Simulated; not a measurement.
**CH7BSSi: two torsions**

The runs use an electronic-structure code; RKS PBE-D4/def2-SVP.

## 1. Starting geometry

SMILES `[SiH3]CBS`, 11 atoms, charge 0, spin multiplicity 1.

Atoms are counted from 1 here; the program's logs count them from 0.

Bond lengths: Si1–C2 1.907 Å, Si1–H5 1.505 Å, Si1–H6 1.506 Å, Si1–H7 1.504 Å, C2–B3 1.558 Å, C2–H8 1.110 Å, C2–H9 1.111 Å, B3–S4 1.792 Å, B3–H10 1.217 Å, S4–H11 1.367 Å. Angles: C2–Si1–H5 110.0°, C2–Si1–H6 110.1°, C2–Si1–H7 110.7°, H5–Si1–H6 108.6°, H5–Si1–H7 108.8°, H6–Si1–H7 108.7°, Si1–C2–B3 108.9°, Si1–C2–H8 106.9°, Si1–C2–H9 105.6°, B3–C2–H8 114.5°, B3–C2–H9 111.3°, H8–C2–H9 109.1°, C2–B3–S4 125.5°, C2–B3–H10 121.7°, S4–B3–H10 112.7°, B3–S4–H11 98.8°.

Geometry (Å):

```
Si   -0.8565    1.2446    0.0699
C     0.3434   -0.0757    0.7447
B     1.1049   -0.7227   -0.4511
S     0.6290   -2.2299   -1.2965
H    -1.8998    0.5953   -0.7983
H    -1.5479    1.9455    1.2101
H    -0.1158    2.2682   -0.7456
H    -0.2632   -0.7869    1.3441
H     1.0380    0.4688    1.4194
H     2.0767   -0.1900   -0.9541
H    -0.4432   -2.5745   -0.5220
```

This geometry comes from a loose relaxation at PBE in a small basis, which is not shown.

## 3. Plan of the scan

First coordinate, dihedral C2–B3–S4–H11: 9 values from −180 to 140 °, periodic. Second coordinate, dihedral Si1–C2–B3–S4: 9 values from −180 to 140 °, periodic.

Nothing else is relaxed (all other coordinates rigid). Energies count from the relaxed molecule at the same level. Points are written as (first, second).

(The set-up runs are not shown.)

## 4. Point (−100°, −100°)

input.yaml reads:

```yaml
crystal:
  periodic: [false, false, false]
  atoms:
    - { symbol: Si, position_ang: [-0.859431, 1.231238, 0.06802] }
    - { symbol: C, position_ang: [0.34992, -0.074974, 0.7549] }
    - { symbol: B, position_ang: [1.117957, -0.718925, -0.438935] }
    - { symbol: S, position_ang: [0.73744, -2.302056, -1.188918] }
    - { symbol: H, position_ang: [-1.923987, 0.561992, -0.758304] }
    - { symbol: H, position_ang: [-1.522995, 1.967076, 1.202605] }
    - { symbol: H, position_ang: [-0.134646, 2.229339, -0.792395] }
    - { symbol: H, position_ang: [-0.258143, -0.789039, 1.349626] }
    - { symbol: H, position_ang: [1.034446, 0.474302, 1.435724] }
    - { symbol: H, position_ang: [2.021478, -0.135265, -1.008759] }
    - { symbol: H, position_ang: [1.692418, -3.062676, -0.574134] }
basis:
  gaussian: { orbitals: def2-SVP }
hamiltonian:
  xc: pbe
  dispersion: d4
output:
  forces: true
```

Run with:

```console
dft run input.yaml --threads 1 --pin off --max-ram 2560MiB --backend cpu --events-out ev --progress --plain --runs-dir out
```

What time and memory should one allow on 1 thread of Arm Neoverse N1, shared host?

About 5.7 s, with a peak of 0.13 GiB.
